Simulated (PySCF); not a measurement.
# C2H5NOSi: core binding energies at several levels of theory, part 2 of 4

PySCF 2.14.0. Atoms count from 0. Earlier steps stand in the parts before.

## 5. Core-electron binding energies: PBE0, X2C

What the job is given:

```
{"job": {"kind": "xps", "xc": "PBE0"}, "charge": 0, "multiplicity": 1}
C      2.295419     0.938166    -0.380365
C      1.191622     0.541876    -0.052791
Si    -0.495682    -0.010984     0.446817
N     -0.797191    -1.614177    -0.053210
O     -1.541471     1.086334    -0.245257
H      3.275084     1.279794    -0.664781
H     -0.603737    -0.014970     1.929508
H     -0.815146    -1.895314    -1.025715
H     -1.321538    -2.244780     0.539511
H     -1.137780     1.915705    -0.518559
```

With the program's defaults for keys left out, this is: delta-SCF UKS PBE0, pcX-2 on the ionised atom, pcseg-1 elsewhere, spin-free X2C.

Log:

```text
ground state, core basis on atom 0 (C), 130 functions
  cycle   1  E = -498.85092799  |g| = 7.47e-01
  cycle   2  E = -498.73671112  |g| = 1.07e+00
  cycle   3  E = -498.95997229  |g| = 1.24e-01
  cycle   4  E = -498.96303816  |g| = 4.83e-02
  cycle   5  E = -498.96341447  |g| = 2.76e-02
  cycle   6  E = -498.96360247  |g| = 5.61e-03
  cycle   7  E = -498.96361035  |g| = 1.75e-03
  cycle   8  E = -498.96361103  |g| = 2.42e-04
  E(ground) = -498.96374967 Eh
hole in C 1s of atom 0
  cycle   1  E = -487.73035003  |g| = 1.51e+00
  cycle   2  E = -485.89952896  |g| = 2.15e+00
  cycle   3  E = -488.05900050  |g| = 6.86e-01
  cycle   4  E = -488.25579545  |g| = 3.01e-01
  cycle   5  E = -488.28548429  |g| = 1.59e-01
  cycle   6  E = -488.29578472  |g| = 4.30e-02
  cycle   7  E = -488.29684804  |g| = 1.24e-02
  cycle   8  E = -488.29700050  |g| = 7.06e-03
  cycle   9  E = -488.29707844  |g| = 4.69e-03
  cycle  10  E = -488.29713579  |g| = 2.44e-03
  cycle  11  E = -488.29715568  |g| = 6.93e-04
  cycle  12  E = -488.29715644  |g| = 1.17e-04
  E(ion) = -488.29724765 Eh   <S^2> = 0.8062   hole on atom = 1.000   binding energy = 290.250 eV
ground state, core basis on atom 1 (C), 130 functions
  cycle   1  E = -498.96480870  |g| = 6.18e-02
  cycle   2  E = -498.96424171  |g| = 5.27e-02
  cycle   3  E = -498.96441810  |g| = 4.56e-02
  cycle   4  E = -498.96495072  |g| = 1.98e-03
  cycle   5  E = -498.96494949  |g| = 2.66e-04
  E(ground) = -498.96508429 Eh
hole in C 1s of atom 1
  cycle   1  E = -487.74881747  |g| = 1.51e+00
  cycle   2  E = -486.97282525  |g| = 1.85e+00
  cycle   3  E = -488.10976594  |g| = 6.72e-01
  cycle   4  E = -488.27820089  |g| = 2.42e-01
  cycle   5  E = -488.30855698  |g| = 4.50e-02
  cycle   6  E = -488.30959080  |g| = 2.20e-02
  cycle   7  E = -488.30989985  |g| = 7.07e-03
  cycle   8  E = -488.31005652  |g| = 4.57e-03
  cycle   9  E = -488.31015845  |g| = 3.32e-03
  cycle  10  E = -488.31017457  |g| = 1.29e-03
  cycle  11  E = -488.31017576  |g| = 3.25e-04
  E(ion) = -488.31025573 Eh   <S^2> = 0.8086   hole on atom = 1.000   binding energy = 289.933 eV
ground state, core basis on atom 2 (Si), 141 functions
  cycle   1  E = -499.04043720  |g| = 2.13e-01
  cycle   2  E = -499.04061723  |g| = 4.09e-02
  cycle   3  E = -499.04072185  |g| = 2.70e-02
  cycle   4  E = -499.04084957  |g| = 7.70e-03
  cycle   5  E = -499.04086334  |g| = 1.94e-03
  cycle   6  E = -499.04086322  |g| = 3.47e-04
  E(ground) = -499.04097520 Eh
hole in Si 1s of atom 2
  cycle   1  E = -430.15584674  |g| = 4.39e+00
  cycle   2  E = -430.40414451  |g| = 1.98e+00
  cycle   3  E = -430.69211404  |g| = 1.00e+00
  cycle   4  E = -431.07942377  |g| = 5.15e-01
  cycle   5  E = -431.20676858  |g| = 1.46e-01
  cycle   6  E = -431.21681298  |g| = 3.59e-02
  cycle   7  E = -431.21728831  |g| = 1.14e-02
  cycle   8  E = -431.21735027  |g| = 2.53e-03
  cycle   9  E = -431.21735254  |g| = 8.06e-04
  cycle  10  E = -431.21735325  |g| = 3.51e-04
  E(ion) = -431.21748433 Eh   <S^2> = 0.7516   hole on atom = 1.000   binding energy = 1845.571 eV
hole in Si 2p of atom 2
  cycle   1  E = -494.77139462  |g| = 1.23e+00
  cycle   2  E = -494.65404538  |g| = 1.08e+00
  cycle   3  E = -494.94882898  |g| = 5.22e-01
  cycle   4  E = -495.07695517  |g| = 1.58e-01
  cycle   5  E = -495.08820423  |g| = 4.98e-02
  cycle   6  E = -495.08928325  |g| = 1.56e-02
  cycle   7  E = -495.08938539  |g| = 2.97e-03
  cycle   8  E = -495.08939121  |g| = 7.37e-04
  cycle   9  E = -495.08939132  |g| = 4.06e-04
  E(ion) = -495.08953028 Eh   <S^2> = 0.7521   hole on atom = 1.002   binding energy = 107.524 eV
  2p3/2 = 107.295 eV   2p1/2 = 107.912 eV
ground state, core basis on atom 3 (N), 130 functions
  cycle   1  E = -498.97434899  |g| = 7.40e-02
  cycle   2  E = -498.97430881  |g| = 2.46e-02
  cycle   3  E = -498.97421896  |g| = 3.19e-02
  cycle   4  E = -498.97442593  |g| = 5.55e-03
  cycle   5  E = -498.97443163  |g| = 1.11e-03
  cycle   6  E = -498.97443381  |g| = 1.45e-04
  E(ground) = -498.97467853 Eh
hole in N 1s of atom 3
  cycle   1  E = -483.42741669  |g| = 1.87e+00
  cycle   2  E = -483.15887002  |g| = 1.81e+00
  cycle   3  E = -484.08390422  |g| = 2.96e-01
  cycle   4  E = -484.08181066  |g| = 2.63e-01
  cycle   5  E = -484.11708424  |g| = 3.86e-02
  cycle   6  E = -484.11772929  |g| = 1.60e-02
  cycle   7  E = -484.11782853  |g| = 3.70e-03
  cycle   8  E = -484.11783510  |g| = 1.53e-03
  cycle   9  E = -484.11783670  |g| = 3.66e-04
  E(ion) = -484.11802230 Eh   <S^2> = 0.7599   hole on atom = 1.000   binding energy = 404.270 eV
ground state, core basis on atom 4 (O), 130 functions
  cycle   1  E = -498.99192457  |g| = 9.23e-02
  cycle   2  E = -498.99173246  |g| = 4.54e-02
  cycle   3  E = -498.99174670  |g| = 4.43e-02
  cycle   4  E = -498.99211128  |g| = 6.37e-03
  cycle   5  E = -498.99211983  |g| = 1.84e-03
  cycle   6  E = -498.99212187  |g| = 2.85e-04
  E(ground) = -498.99212507 Eh
hole in O 1s of atom 4
  cycle   1  E = -478.42469256  |g| = 2.23e+00
  cycle   2  E = -478.20160477  |g| = 2.03e+00
  cycle   3  E = -479.18828864  |g| = 3.51e-01
  cycle   4  E = -479.18577639  |g| = 3.07e-01
  cycle   5  E = -479.23387402  |g| = 6.80e-02
  cycle   6  E = -479.23603238  |g| = 2.10e-02
  cycle   7  E = -479.23621863  |g| = 5.19e-03
  cycle   8  E = -479.23623219  |g| = 1.42e-03
  cycle   9  E = -479.23623341  |g| = 3.34e-04
  E(ion) = -479.23614530 Eh   <S^2> = 0.7579   hole on atom = 1.000   binding energy = 537.588 eV
```

It took 33 s on 1 thread of Arm Neoverse V1, shared host; peak memory 0.5 GiB.

Binding energies by hole, beside the orbital energy of the ground state; the difference holds orbital relaxation and, for a density functional, its self-interaction error:

| hole | stands for | environment | ΔSCF (eV; 2p as the shell's mean) | −ε (eV) | ⟨S²⟩ |
| --- | --- | --- | --- | --- | --- |
| C1s on C0 | C0 | terminal alkyne carbon | 290.25 | 278.7 | 0.806 |
| C1s on C1 | C1 | alkyne carbon | 289.93 | 278.2 | 0.809 |
| Si1s on Si2 | Si2 | silicon bonded to C, N, O, H | 1845.57 | 1807.4 | 0.752 |
| Si2p on Si2 | Si2 | silicon bonded to C, N, O, H | 107.50 | 100.2 | 0.752 |
| N1s on N3 | N3 | nitrogen bonded to Si, 2 H | 404.27 | 391.2 | 0.760 |
| O1s on O4 | O4 | oxygen bonded to Si, H | 537.59 | 522.9 | 0.758 |

With the spin-orbit splitting: Si2 2p3/2 107.30, 2p1/2 107.91 eV. The table gives each 2p level as the mean over the whole 2p shell (two parts 2p3/2, one part 2p1/2), which differs a little from the single hole in the log.

## 6. X-ray photoelectron lines: PBE, X2C

The job, as its differences from that of step 5:

```diff
@@ -1,2 +1,2 @@
-{"job": {"kind": "xps", "xc": "PBE0"}, "charge": 0, "multiplicity": 1}
+{"job": {"kind": "xps", "xc": "PBE"}, "charge": 0, "multiplicity": 1}
 C      2.295419     0.938166    -0.380365
```

With the program's defaults for keys left out, this is: delta-SCF UKS PBE, pcX-2 on the ionised atom, pcseg-1 elsewhere, spin-free X2C.

Log:

```text
ground state, core basis on atom 0 (C), 130 functions
  cycle   1  E = -498.75998318  |g| = 9.14e-01
  cycle   2  E = -498.21553377  |g| = 1.83e+00
  cycle   3  E = -498.91034722  |g| = 2.96e-01
  cycle   4  E = -498.92823561  |g| = 1.41e-01
  cycle   5  E = -498.92998283  |g| = 1.13e-01
  cycle   6  E = -498.93317877  |g| = 2.04e-02
  cycle   7  E = -498.93327617  |g| = 6.97e-03
  cycle   8  E = -498.93328818  |g| = 1.27e-03
  cycle   9  E = -498.93328842  |g| = 1.83e-04
  E(ground) = -498.93340219 Eh
hole in C 1s of atom 0
  cycle   1  E = -487.71674757  |g| = 1.52e+00
  cycle   2  E = -482.54812253  |g| = 2.88e+00
  cycle   3  E = -487.47712247  |g| = 1.26e+00
  cycle   4  E = -487.98163287  |g| = 7.78e-01
  cycle   5  E = -488.18003640  |g| = 4.73e-01
  cycle   6  E = -488.26986599  |g| = 1.47e-01
  cycle   7  E = -488.28486232  |g| = 3.50e-02
  cycle   8  E = -488.28481314  |g| = 3.88e-02
  cycle   9  E = -488.28546835  |g| = 8.27e-03
  cycle  10  E = -488.28551177  |g| = 1.66e-03
  cycle  11  E = -488.28551597  |g| = 7.29e-04
  cycle  12  E = -488.28551689  |g| = 2.81e-04
  E(ion) = -488.28556951 Eh   <S^2> = 0.7829   hole on atom = 1.000   binding energy = 289.742 eV
ground state, core basis on atom 1 (C), 130 functions
  cycle   1  E = -498.93419418  |g| = 7.71e-02
  cycle   2  E = -498.93197832  |g| = 9.69e-02
  cycle   3  E = -498.93252743  |g| = 8.47e-02
  cycle   4  E = -498.93438540  |g| = 1.05e-02
  cycle   5  E = -498.93441390  |g| = 1.55e-03
  cycle   6  E = -498.93441286  |g| = 3.21e-04
  E(ground) = -498.93452775 Eh
hole in C 1s of atom 1
  cycle   1  E = -487.73316722  |g| = 1.52e+00
  cycle   2  E = -481.91819460  |g| = 3.01e+00
  cycle   3  E = -487.19920809  |g| = 1.38e+00
  cycle   4  E = -488.13756614  |g| = 5.85e-01
  cycle   5  E = -488.20076473  |g| = 4.45e-01
  cycle   6  E = -488.27082055  |g| = 1.87e-01
  cycle   7  E = -488.29343630  |g| = 7.47e-02
  cycle   8  E = -488.29573072  |g| = 2.76e-02
  cycle   9  E = -488.29615227  |g| = 4.83e-03
  cycle  10  E = -488.29617553  |g| = 1.53e-03
  cycle  11  E = -488.29618063  |g| = 7.66e-04
  cycle  12  E = -488.29618206  |g| = 4.27e-04
  E(ion) = -488.29622498 Eh   <S^2> = 0.7833   hole on atom = 1.000   binding energy = 289.483 eV
ground state, core basis on atom 2 (Si), 141 functions
  cycle   1  E = -499.00995965  |g| = 2.72e-01
  cycle   2  E = -499.00994561  |g| = 6.40e-02
  cycle   3  E = -499.00999540  |g| = 5.20e-02
  cycle   4  E = -499.01048938  |g| = 1.53e-02
  cycle   5  E = -499.01053488  |g| = 5.86e-03
  cycle   6  E = -499.01054375  |g| = 2.20e-03
  cycle   7  E = -499.01054435  |g| = 3.11e-04
  E(ground) = -499.01066332 Eh
hole in Si 1s of atom 2
  cycle   1  E = -430.16177203  |g| = 4.42e+00
  cycle   2  E = -429.53546042  |g| = 2.58e+00
  cycle   3  E = -429.70266194  |g| = 1.62e+00
  cycle   4  E = -430.79255803  |g| = 8.98e-01
  cycle   5  E = -431.16118512  |g| = 3.70e-01
  cycle   6  E = -431.22762546  |g| = 1.16e-01
  cycle   7  E = -431.23273188  |g| = 4.76e-02
  cycle   8  E = -431.23381898  |g| = 1.06e-02
  cycle   9  E = -431.23388348  |g| = 2.87e-03
  cycle  10  E = -431.23388914  |g| = 5.52e-04
  cycle  11  E = -431.23388901  |g| = 1.43e-04
  E(ion) = -431.23403576 Eh   <S^2> = 0.7512   hole on atom = 1.000   binding energy = 1844.296 eV
hole in Si 2p of atom 2
  cycle   1  E = -494.75289070  |g| = 1.24e+00
  cycle   2  E = -494.10086669  |g| = 1.53e+00
  cycle   3  E = -494.67090523  |g| = 8.61e-01
  cycle   4  E = -495.01824896  |g| = 3.35e-01
  cycle   5  E = -495.06738145  |g| = 1.24e-01
  cycle   6  E = -495.07390809  |g| = 4.74e-02
  cycle   7  E = -495.07491691  |g| = 1.22e-02
  cycle   8  E = -495.07499505  |g| = 2.35e-03
  cycle   9  E = -495.07499941  |g| = 5.48e-04
  cycle  10  E = -495.07499904  |g| = 4.61e-04
  E(ion) = -495.07515667 Eh   <S^2> = 0.7514   hole on atom = 1.002   binding energy = 107.091 eV
  2p3/2 = 106.855 eV   2p1/2 = 107.480 eV
ground state, core basis on atom 3 (N), 130 functions
  cycle   1  E = -498.94388944  |g| = 9.28e-02
  cycle   2  E = -498.94363742  |g| = 4.25e-02
  cycle   3  E = -498.94286426  |g| = 7.17e-02
  cycle   4  E = -498.94392567  |g| = 2.04e-02
  cycle   5  E = -498.94402682  |g| = 4.23e-03
  cycle   6  E = -498.94403066  |g| = 5.35e-04
  cycle   7  E = -498.94403012  |g| = 2.14e-04
  E(ground) = -498.94430499 Eh
hole in N 1s of atom 3
  cycle   1  E = -483.40738704  |g| = 1.88e+00
  cycle   2  E = -481.45055783  |g| = 2.57e+00
  cycle   3  E = -483.87459119  |g| = 6.16e-01
  cycle   4  E = -483.87815456  |g| = 5.90e-01
  cycle   5  E = -484.01552090  |g| = 3.90e-01
  cycle   6  E = -484.09759802  |g| = 6.56e-02
  cycle   7  E = -484.09976003  |g| = 1.38e-02
  cycle   8  E = -484.09981169  |g| = 9.19e-03
  cycle   9  E = -484.09984357  |g| = 2.57e-03
  cycle  10  E = -484.09984762  |g| = 5.09e-04
  cycle  11  E = -484.09984720  |g| = 1.38e-04
  E(ion) = -484.10004510 Eh   <S^2> = 0.7581   hole on atom = 1.000   binding energy = 403.933 eV
ground state, core basis on atom 4 (O), 130 functions
  cycle   1  E = -498.96114157  |g| = 1.14e-01
  cycle   2  E = -498.96043633  |g| = 7.01e-02
  cycle   3  E = -498.95974238  |g| = 9.08e-02
  cycle   4  E = -498.96123616  |g| = 2.24e-02
  cycle   5  E = -498.96136328  |g| = 3.91e-03
  cycle   6  E = -498.96136565  |g| = 4.50e-04
  E(ground) = -498.96132949 Eh
hole in O 1s of atom 4
  cycle   1  E = -478.40248159  |g| = 2.24e+00
  cycle   2  E = -475.96266030  |g| = 2.84e+00
  cycle   3  E = -478.82152728  |g| = 8.57e-01
  cycle   4  E = -478.97050486  |g| = 6.74e-01
  cycle   5  E = -479.09769582  |g| = 4.64e-01
  cycle   6  E = -479.20583309  |g| = 1.51e-01
  cycle   7  E = -479.21556748  |g| = 5.03e-02
  cycle   8  E = -479.21690280  |g| = 9.85e-03
  cycle   9  E = -479.21695445  |g| = 2.22e-03
  cycle  10  E = -479.21695735  |g| = 4.93e-04
  E(ion) = -479.21679657 Eh   <S^2> = 0.7564   hole on atom = 1.000   binding energy = 537.276 eV
```

It took 18 s on 1 thread of Arm Neoverse V1, shared host; peak memory 0.5 GiB.

The holes in one table. −ε is the ground-state orbital energy:

| hole | stands for | environment | ΔSCF (eV; 2p as the shell's mean) | −ε (eV) | ⟨S²⟩ |
| --- | --- | --- | --- | --- | --- |
| C1s on C0 | C0 | terminal alkyne carbon | 289.74 | 269.3 | 0.783 |
| C1s on C1 | C1 | alkyne carbon | 289.48 | 268.9 | 0.783 |
| Si1s on Si2 | Si2 | silicon bonded to C, N, O, H | 1844.30 | 1784.2 | 0.751 |
| Si2p on Si2 | Si2 | silicon bonded to C, N, O, H | 107.06 | 94.6 | 0.751 |
| N1s on N3 | N3 | nitrogen bonded to Si, 2 H | 403.93 | 380.4 | 0.758 |
| O1s on O4 | O4 | oxygen bonded to Si, H | 537.28 | 510.4 | 0.756 |

With the spin-orbit splitting: Si2 2p3/2 106.86, 2p1/2 107.48 eV. The table gives each 2p level as the mean over the whole 2p shell (two parts 2p3/2, one part 2p1/2), which differs a little from the single hole in the log.

(Part 2 of 4 ends here.)
